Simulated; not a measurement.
GdO:

```
Gd O
1.0
     3.11330    0.00000    0.00000
    -1.55665    2.69620    0.00000
     0.00000    0.00000    3.03843
Gd O
1 1
Direct
  0.00000 0.00000 0.00000
  0.66667 0.33333 0.50000
```

The cell comes from a database or a generator and needn't be the stable form of this composition.

```yaml
Program: an electronic-structure code
Task: relaxation of cell and atoms
Functional: B3LYP
Potentials_or_basis: built-in PAW
Cutoff: "420 eV (not typed: the program's choice for these potentials)"
k_mesh: 5 × 5 × 5
Occupations: fermi-dirac, width 0.05 eV
Spin: collinear spin, ferromagnetic start
Starting_moments: "[7.0, 0.0] μB"
```

At the start: volume 12.75 Å³/atom.

Problem. How do energy, volume and symmetry change on relaxing?

Solution. It ends after 9 steps and the volume is 15.63 Å³/atom (+22.5 %); space group P-6m2 (No. 187, to 0.05 Å); moment 7.79 μB per cell.

Step by step:
```csv
step,energy change (eV),largest force (eV/Å),volume (Å³)
1,0.0000,0.0000,25.50
2,-0.5999,0.0000,29.11
3,-0.6417,0.0000,30.56
4,-0.6420,0.0000,30.75
5,-0.6420,0.0000,30.75
6,-0.6867,0.0000,30.75
7,-0.6888,0.0000,31.19
8,-0.6887,0.0000,31.25
9,-0.6901,0.0000,31.25
```

Final structure:
```
Gd O
1.0
     3.34783    0.00000    0.00000
    -1.67392    2.89931    0.00000
     0.00000    0.00000    3.21984
Gd O
1 1
Cartesian
  0.0000 0.0000 0.0000
  1.6739 0.9664 1.6099
```

Caveat: the k mesh is coarse (spacing up to 0.47 Å⁻¹), so the values aren't converged, least of all with exact exchange; the magnetic or orbital state may not be the lowest; the electronic state changed during the relaxation; the volume moved by over 15 %; the plane-wave basis is chosen anew once the cell has moved, so the energies of steps on either side of that aren't comparable; the pressure holds a Pulay correction of +0.4 GPa for the finite cutoff; a cell with one magnetic atom can't hold antiferromagnetic order, which such compounds often take; the PAW data sets come from PBE, with cores solved anew for the run's functional, which leaves a small shift of forces and pressure.

Time and hardware: a run of the B3LYP cell relaxation behind this (2 atoms in its input) took 5.1 min of wall time on 2 threads of Arm Neoverse V1, with a peak memory of 0.8 GiB. Command: `dft run input.yaml --threads 2 --pin off --max-ram 5632MiB --backend cpu --events-out ev --progress --plain --runs-dir out`. The host was shared, and the program was a development build.
